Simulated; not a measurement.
# TaV2: gaps at several levels of theory, part 4 of 4

Aim: the band edges of TaV2 at several levels of theory, all at one geometry, and what each level costs.

DFT PBE, scalar-relativistic, plane waves, PAW. The steps go on from the part before. Steps at another level of theory say so in their titles or inputs.

## 6. The run at r2SCAN

Contents of input.yaml:

```yaml
crystal:
  lattice:
    - [5.0838430401, 2.8e-09, 0.0]
    - [-2.5419215225, 4.4027372201, 0.0]
    - [0.0, 0.0, 8.1045966266]
  atoms:
    - { symbol: Ta, position: [0.6666666667, 0.3333333333, 0.4379486255] }
    - { symbol: Ta, position: [0.3333333333, 0.6666666667, 0.9379486255] }
    - { symbol: Ta, position: [0.3333333333, 0.6666666667, 0.5620513745] }
    - { symbol: Ta, position: [0.6666666667, 0.3333333333, 0.0620513745] }
    - { symbol: V, position: [0.3395067342, 0.1697533671, 0.75] }
    - { symbol: V, position: [0.1697533671, 0.8302466329, 0.25] }
    - { symbol: V, position: [0.1697533671, 0.3395067342, 0.25] }
    - { symbol: V, position: [0.8302466329, 0.6604932658, 0.75] }
    - { symbol: V, position: [0.0, 0.0, 0.0] }
    - { symbol: V, position: [0.6604932658, 0.8302466329, 0.25] }
    - { symbol: V, position: [0.8302466329, 0.1697533671, 0.75] }
    - { symbol: V, position: [0.0, 0.0, 0.5] }
basis:
  ecutwfc: 500
kpoints:
  mp_grid: { grid: [9, 9, 6] }
  band_path:
    path:
      - [0.0, 0.0, 0.0]
      - [0.5, 0.0, 0.0]
      - [0.3333333333, 0.3333333333, 0.0]
      - [0.0, 0.0, 0.5]
      - [0.5, 0.0, 0.5]
      - [0.3333333333, 0.3333333333, 0.5]
      - [0.22222222, 0.33333333, 0.0]
    npoints: 1
hamiltonian:
  xc: r2scan
scf:
  occupations: { method: gaussian, width: 0.1 }
  n_extra_bands: 9
output:
  forces: true
  stress: true
  eigenvalues: true
```

Run with:

```bash
$ dft run input.yaml --threads 4 --pin off --max-ram 10240MiB --backend cpu --events-out ev --progress --plain --runs-dir out
```

Standard output:

```text
Warning: RAYON_NUM_THREADS=4 ignored (pool sized by the plan → 4); use --threads N
scf.n_extra_bands = 9 over 78 filled bands (N_el = 156.0): the run solves 87 bands
Engine: dft, aarch64-unknown-linux-gnu
Pseudopotentials: kind: paw
Pseudopotential: Ta, paw, valence charge 13, recommended cutoff 500 eV (meta_gga), Ta.paw
Pseudopotential: V, paw, valence charge 13, recommended cutoff 500 eV (meta_gga), V.paw
Functional definition: r2SCAN
  parameter k0 = 0.174
  parameter k1 = 0.065
  parameter a1 = 4.9479
  exchange = r2scan_x(k0 = k0, k1 = k1, a1 = a1)
  correlation = r2scan_c
Crystal: 12 atoms, lattice volume = 181.404 Å³
Basis set: ecut = 500 eV, 4661 PW (Γ), exchange–correlation on 160×160×240 points (64 copies of the dense FFT grid, shifted against one another)
Bands: 87, of which v1, the nominal top of the filled ones, is band 78 counted from 1 (77 counted from 0)
Symmetry: 24 space group operations
Space group: P63/mmc (ITA 194), of the structure as read, at distance tolerance 5.7e-5 Å
k-points: 48 of 486
Non-local potential: Ta, projectors of the file, l = 0: 3, l = 1: 2, l = 2: 2, l = 3: 1
Non-local potential: V, projectors of the file, l = 0: 3, l = 1: 2, l = 2: 3, l = 3: 1
PAW form: soft (Blöchl's): semilocal exchange-correlation on the pseudo side does not see the compensation charge
PAW frozen core: Ta, regenerated for the run's functional (the file was generated under x = pbe(κ = 0.804, μ = 0.2195149727645171), c = pbe(β = 0.06672455060314922))
PAW frozen core: V, regenerated for the run's functional (the file was generated under x = pbe(κ = 0.804, μ = 0.2195149727645171), c = pbe(β = 0.06672455060314922))
PAW one-centre angular grid: Ta, 590 points (default); XC on 160 Gauss nodes
PAW one-centre angular grid: V, 590 points (default); XC on 160 Gauss nodes
Initial density: superposition of atomic densities (neutral atoms: chi_scale 0, normalization atom), corrected by the library's trained network
Initial wavefunctions: pseudopotential atomic-orbital guess
Functional: x = r2scan, c = r2scan; τ floored in thin density (d = 2e-4 eV/Å³)
SCF iter   1: F=—  HF=-63115.323319 eV  |F-HF|=—  |Δ(HF+E_count)|=         —  Δρ=2.60e-2  dr2=1.84e0  dr2_τ=2.25e-1  ethr=1.77e-3  ⟨swp⟩=6.7  Hψ=17319  notcnv=0
preconditioner: auto → Kerker (q_TF=auto, 2.661 Å⁻¹)  [metal: Δε(μ)=0.006 eV  Ē_g=2.951 eV  σ=0.100 eV  W_gap=0.03  n_scr=54 (ndim 8)  ℏωp=21.4 eV  f_vac=0.000  D(μ)=7.38/eV (n_scr^D=54)]
SCF iter   2: F=—  HF=-63115.472264 eV  |F-HF|=—  |Δ(HF+E_count)|=   1.49e-1  Δρ=1.50e-2  dr2=6.36e-1  dr2_τ=6.74e-2  ethr=1.18e-3  ⟨swp⟩=3.0  Hψ=6924  notcnv=0  defer=117
SCF iter   3: F=—  HF=-63115.432286 eV  |F-HF|=—  |Δ(HF+E_count)|=   4.00e-2  Δρ=5.09e-3  dr2=5.31e-2  dr2_τ=2.72e-3  ethr=4.08e-4  ⟨swp⟩=2.5  Hψ=5665  notcnv=0  defer=117
SCF iter   4: F=—  HF=-63115.433543 eV  |F-HF|=—  |Δ(HF+E_count)|=   1.26e-3  Δρ=3.36e-3  dr2=1.88e-2  dr2_τ=1.46e-3  ethr=3.40e-5  ⟨swp⟩=2.0  Hψ=5331  notcnv=0  defer=117
SCF iter   5: F=—  HF=-63115.437563 eV  |F-HF|=—  |Δ(HF+E_count)|=   4.02e-3  Δρ=1.59e-3  dr2=4.89e-3  dr2_τ=2.39e-4  ethr=1.20e-5  ⟨swp⟩=2.5  Hψ=5467  notcnv=0  defer=117
SCF iter   6: F=—  HF=-63115.438133 eV  |F-HF|=—  |Δ(HF+E_count)|=   5.70e-4  Δρ=4.22e-4  dr2=3.86e-4  dr2_τ=1.07e-5  ethr=3.13e-6  ⟨swp⟩=2.0  Hψ=5022  notcnv=0  defer=117
SCF iter   7: F=—  HF=-63115.438154 eV  |F-HF|=—  |Δ(HF+E_count)|=   2.13e-5  Δρ=6.82e-5  dr2=6.44e-6  dr2_τ=3.06e-7  ethr=2.47e-7  ⟨swp⟩=2.0  Hψ=5292  notcnv=0  defer=117
SCF iter   8: F=—  HF=-63115.438185 eV  |F-HF|=—  |Δ(HF+E_count)|=   3.05e-5  Δρ=1.53e-5  dr2=5.12e-7  dr2_τ=2.38e-8  ethr=4.13e-9  ⟨swp⟩=2.6  Hψ=7548  notcnv=0  defer=117
SCF iter   9: F=—  HF=-63115.438185 eV  |F-HF|=—  |Δ(HF+E_count)|=   6.33e-8  Δρ=8.25e-6  dr2=2.06e-7  dr2_τ=5.83e-9  ethr=6.41e-11  ⟨swp⟩=10.8  Hψ=16108  notcnv=0
SCF iter  10: F=-63115.438185 eV  HF=-63115.438185 eV  |F-HF|=7.71e-9  |Δ(HF+E_count)|=   1.13e-8  Δρ=1.72e-6  dr2=8.31e-9  dr2_τ=2.06e-10  ethr=6.41e-11  ⟨swp⟩=4.0  Hψ=12436  notcnv=0
SCF 1 converged in 10 iterations: F = -63115.438185 eV  dr2 = 8.31e-9
NSCF: frozen V_eff on 7 k-points
SCF converged after 10 iterations
Free energy (F): -63115.438185 eV
Harris-Foulkes:  -63115.438185 eV  (|F-HF|=7.71e-9)
Internal energy: -63115.391614 eV  (E = F + TS)
E sigma→0 (E₀):  -63115.414900 eV
Entropy (-TS):   -0.046571 eV (-3.881 meV/atom)
Fermi energy:    16.965385 eV
--- Per-component energies (eV) ---
  E_band       = -1761.343458
  E_kinetic    = 4152.926300
  E_local      = -9893.584986  (includes V_loc(G=0)·N_el)
  E_nonlocal   = -311.915398
  E_hartree    = 4313.273361
  E_xc         = -1830.561674
  E_vxc        = -2362.351202  (∫ρ·V_xc dr)
  E_paw        = -42659.613878  (= ΣΔE_a)
  E_vpaw       = -2116.100813  (= ΣTr[D̂ρ^β])
  E_aug_tail   = 0.001725  (compensation charges beyond the density's cutoff)
  E_vtau       = 143.141607  (kinetic-family band-sum trace: ∫τ·v_τ [+ j·A + Jᵃ·Aᵃ] dr)
  E_ewald      = -16880.765697
  E_core_change = -5.151368  (= ΣΔE_core)
  E_smearing   = -0.046571  (= −TS)
  E_closure    = 0.000000  (closes the sum)
  Σ components = -63115.438185   (vs F -63115.438185, Δ=0.00e0)
--- Forces (eV/Å), atoms counted from 1 ---
  atom   1  Ta    -0.00000000    -0.00000000     0.01504717
  atom   2  Ta     0.00000000     0.00000000     0.01504717
  atom   3  Ta     0.00000000     0.00000000    -0.01504717
  atom   4  Ta    -0.00000000    -0.00000000    -0.01504717
  atom   5  V     -0.00140078    -0.00080874     0.00000000
  atom   6  V     -0.00140078     0.00080874     0.00000000
  atom   7  V      0.00000000    -0.00161748     0.00000000
  atom   8  V     -0.00000000     0.00161748     0.00000000
  atom   9  V     -0.00000000     0.00000000    -0.00000000
  atom  10  V      0.00140078     0.00080874     0.00000000
  atom  11  V      0.00140078    -0.00080874     0.00000000
  atom  12  V      0.00000000    -0.00000000     0.00000000
  max |Σ_I F_I| component: 1.91e-17 eV/Å
--- Stress (GPa, compression-positive) ---
       -2.654715      -0.000000       0.000000
       -0.000000      -2.654715       0.000000
        0.000000       0.000000      -3.139206
  P = ⅓ Tr σ = -2.8162 GPa (-28.162 kbar)
--- Band table (eV; the first three rows and the last of 48) ---
  k-point 0: bands = ["-52.0021", "-51.9892", "-51.9725", "-51.9603", "-49.2135", "-49.1645", "-48.9997", "-48.9955", "-48.9955", "-48.9954", "-48.9954", "-48.9483", "-22.5913", "-22.4227", "-22.2580", "-22.0463", "-22.0463", "-22.0037", "-22.0037", "-22.0030", "-22.0030", "-21.8887", "-21.7458", "-21.7458", "-21.7036", "-21.7036", "-21.5815", "-21.4705", "-21.4702", "-21.4658", "-21.4658", "-21.3871", "-21.3794", "-21.3794", "-21.3556", "-21.3556", "-17.9297", "-17.9260", "-17.8998", "-17.8998", "-17.8890", "-17.8890", "-17.7018", "-17.6812", "-17.6742", "-17.6742", "-17.6576", "-17.6576", "9.5500", "11.9812", "12.5656", "13.4934", "13.6136", "14.2088", "14.2088", "14.2739", "14.2760", "14.2760", "14.8570", "14.9696", "15.2676", "15.2676", "15.8110", "15.8110", "15.9096", "15.9096", "16.0314", "16.1645", "16.1645", "16.1879", "16.1879", "16.3102", "16.3102", "16.8148", "16.8148", "16.8787", "16.8787", "17.3519", "17.7311", "18.2697", "18.2697", "18.3715", "18.3715", "18.4787", "18.5481", "18.7822", "18.7822"]
  k-point 1: bands = ["-52.0014", "-51.9906", "-51.9711", "-51.9608", "-49.2109", "-49.1687", "-48.9955", "-48.9955", "-48.9954", "-48.9954", "-48.9954", "-48.9512", "-22.5846", "-22.4471", "-22.2246", "-22.0460", "-22.0460", "-22.0225", "-22.0225", "-21.9761", "-21.9761", "-21.9184", "-21.7891", "-21.7891", "-21.6599", "-21.6599", "-21.5590", "-21.4775", "-21.4775", "-21.4704", "-21.4702", "-21.3957", "-21.3758", "-21.3758", "-21.3563", "-21.3563", "-17.9281", "-17.9249", "-17.8991", "-17.8991", "-17.8898", "-17.8898", "-17.7018", "-17.6839", "-17.6730", "-17.6730", "-17.6586", "-17.6586", "9.6403", "11.5161", "12.9638", "13.4814", "13.5949", "14.2252", "14.2252", "14.2862", "14.2862", "14.4429", "14.5484", "15.2385", "15.2829", "15.2829", "15.7056", "15.7056", "15.9997", "15.9997", "16.0418", "16.0418", "16.0489", "16.2364", "16.2364", "16.2831", "16.2831", "16.8338", "16.8338", "16.9047", "16.9047", "17.2173", "17.7871", "18.3184", "18.3184", "18.4111", "18.4111", "18.4301", "18.4710", "18.7861", "18.7861"]
  k-point 2: bands = ["-51.9996", "-51.9936", "-51.9682", "-51.9625", "-49.2032", "-49.1792", "-48.9955", "-48.9955", "-48.9954", "-48.9954", "-48.9844", "-48.9592", "-22.5648", "-22.4916", "-22.1536", "-22.0448", "-22.0448", "-22.0348", "-22.0348", "-21.9875", "-21.9403", "-21.9403", "-21.8449", "-21.8449", "-21.6031", "-21.6031", "-21.5108", "-21.5079", "-21.5079", "-21.4704", "-21.4703", "-21.4211", "-21.3688", "-21.3688", "-21.3586", "-21.3586", "-17.9247", "-17.9228", "-17.8972", "-17.8972", "-17.8918", "-17.8918", "-17.7008", "-17.6904", "-17.6699", "-17.6699", "-17.6616", "-17.6616", "9.9059", "10.8846", "13.2717", "13.4355", "13.7524", "14.2637", "14.2639", "14.2639", "14.3029", "14.3029", "14.7988", "15.3326", "15.3326", "15.3388", "15.5585", "15.5585", "15.9546", "15.9546", "16.0536", "16.0536", "16.1504", "16.1504", "16.1585", "16.3012", "16.3012", "16.8575", "16.8892", "16.8892", "16.9439", "16.9439", "18.0027", "18.2871", "18.4219", "18.4219", "18.4713", "18.4713", "18.5122", "18.7840", "18.7840"]
  k-point 47: bands = ["-51.9869", "-51.9869", "-51.9748", "-51.9748", "-49.1138", "-49.1138", "-49.0959", "-49.0959", "-48.9955", "-48.9955", "-48.9508", "-48.9508", "-22.2329", "-22.2329", "-22.1075", "-22.1075", "-21.9912", "-21.9912", "-21.9085", "-21.9085", "-21.9000", "-21.9000", "-21.8732", "-21.8732", "-21.6514", "-21.6514", "-21.6306", "-21.6306", "-21.6148", "-21.6148", "-21.5313", "-21.5313", "-21.4527", "-21.4527", "-21.3743", "-21.3743", "-17.9353", "-17.9353", "-17.9265", "-17.9265", "-17.8303", "-17.8303", "-17.7451", "-17.7451", "-17.6613", "-17.6613", "-17.6434", "-17.6434", "12.6411", "12.6411", "12.9895", "12.9895", "13.1774", "13.1774", "13.9558", "13.9558", "14.8942", "14.8942", "15.1908", "15.1908", "15.4176", "15.4176", "15.8403", "15.8403", "15.8659", "15.8659", "15.9542", "15.9542", "16.2088", "16.2088", "16.2821", "16.2821", "16.4509", "16.4509", "16.5521", "16.5521", "16.7575", "16.7575", "17.0499", "17.0499", "17.4392", "17.4392", "18.0745", "18.0745", "18.4096", "18.4096", "18.7661"]
```

Wall time 26 s (4 threads of Arm Neoverse V2, shared host); peak memory 1.6 GiB.

Levels at named points, in eV from the top of the last band filled by count:

| point | band 76 | band 77 | band 78 | band 79 | band 80 | band 81 |
| --- | --- | --- | --- | --- | --- | --- |
| Γ | -0.47 | -0.47 | 0.00 | 0.38 | 0.92 | 0.92 |
| M | -0.65 | -0.60 | -0.56 | -0.45 | -0.33 | -0.13 |
| K | -0.81 | -0.68 | -0.68 | -0.36 | -0.36 | -0.31 |
| A | -0.41 | -0.41 | -0.41 | 0.84 | 0.84 | 1.13 |
| L | -0.72 | -0.61 | -0.61 | -0.40 | -0.40 | 0.47 |
| H | -0.80 | -0.59 | -0.59 | -0.30 | -0.30 | 0.09 |
| bottom* | -0.71 | -0.63 | -0.54 | -0.51 | -0.22 | -0.10 |

* Points where the relaxation's level has its edges, typed into the path; another level's edges can lie beside them.

## 7. The ladder

| level | k mesh | gap (eV) | least direct gap (eV) | top at | bottom at | CPU time (s) |
| --- | --- | --- | --- | --- | --- | --- |
| PBE | 9×9×6 | 0.00 | 0.01 | Γ | (0.22, 0.33, 0.00) | 43 |
| r2SCAN | 9×9×6 | 0.00 | 0.03 | Γ | (0.22, 0.33, 0.00) | 100 |

Gaps are by band count over the mesh and the named points; a gap of 0 means that the bands overlap or touch.

## 8. Outcome

This closing draws on all 4 parts. Changes of volume or cell count from the first structure of part 1.

| quantity | value |
| --- | --- |
| relaxed cell | a = 5.084 Å, b = 5.084 Å, c = 8.105 Å, α = 90.00°, β = 90.00°, γ = 120.00° |
| space group (0.01 Å) | P6_3/mmc (No. 194) |
| volume | 15.12 Å³/atom |
| formation energy (elements from runs with the same settings, not shown) | -0.12 eV/atom |
| gap, PBE | 0.00 eV |
| gap, r2SCAN | 0.00 eV |

In words: The relaxed volume is 7.4 % smaller than at the start. No level opens a gap. Spin-orbit coupling is left out for Ta.
